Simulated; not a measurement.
## AlGeH₄NO, SMILES [NH2][GeH]1[O][AlH]1: an atomisation energy, step by step

Computed with an electronic-structure code through its Python package.

Notebook, run cell by cell (the value of a cell's last expression is shown):

```python
from collections import Counter

import dft as az
```

```python
def energy_of(molecule, charge=0, unpaired=0):
    calc = (
        molecule.calculation()
        .basis(gaussian="def2-TZVP")
        .functional("B3LYP", dispersion="d3bj")
    )
    if charge:
        calc = calc.charge(charge)
    if unpaired:
        calc = calc.spin("collinear", total=unpaired)
    report = calc.run(threads=1, backend="cpu").report
    if report["published_state_doubts"]:
        print("  doubts:", report["published_state_doubts"])
    return report["free_energy_ev"]
```

```python
GEOMETRY = """
N    -1.01290    1.15710    0.49300
Ge    0.37870    0.05570    0.77140
O     1.33410   -0.04690   -0.75150
Al    0.69690   -1.70040   -0.85650
H    -0.67110    2.06590    0.03790
H    -1.66100    0.76890   -0.24810
H     1.34290    0.45260    1.94960
H    -0.31540   -2.81010   -1.45160
"""

molecule = az.Crystal.molecule()
for line in GEOMETRY.strip().splitlines():
    symbol, *xyz = line.split()
    molecule = molecule.atom(symbol, [float(v) for v in xyz])
```

```python
unpaired = {"N": 3, "Ge": 2, "O": 2, "Al": 1, "H": 1}
counts = Counter(site.symbol for site in molecule.cartesian_sites)
atom_energy = {s: energy_of(az.Crystal.molecule().atom(s, (0, 0, 0)), 0, unpaired[s]) for s in counts}
whole = energy_of(molecule, 0, 0)
for s, e in atom_energy.items():
    print(f"{s:2s} x{counts[s]}  {e:14.5f} eV")
print(f"AlGeH4NO: {whole:.5f} eV")
split = sum(counts[s] * e for s, e in atom_energy.items()) - whole
print(f"atomisation energy (no zero-point term): {23.060548 * split:.1f} kcal/mol, {split / sum(counts.values()):.3f} eV an atom")
```

    N  x1     -1485.84985 eV
    Ge x1    -56517.10064 eV
    O  x1     -2043.47374 eV
    Al x1     -6595.70189 eV
    H  x4       -13.66431 eV
    AlGeH4NO: -66721.12395 eV
    atomisation energy (no zero-point term): 561.3 kcal/mol, 3.043 eV an atom

561.3 kcal/mol from the electronic energies, without the zero-point term.

Caveats:
- Total energies depend on the basis set; only differences at equal settings carry meaning.
- The geometry is a force-field or estimated start, not a minimum of this method, and the basis set is short of its limit. All parts are taken at fixed geometry, without zero-point energy.
- b3lyp holds the VWN-RPA fit, as in Gaussian; the form of ORCA and Turbomole is b3lyp5.
- Run time: 8 s on 1 thread of Arm Neoverse V2, on a shared host, peak memory 0.45 GiB.

(Lines on the test bed's own set-up are left out of the output.)
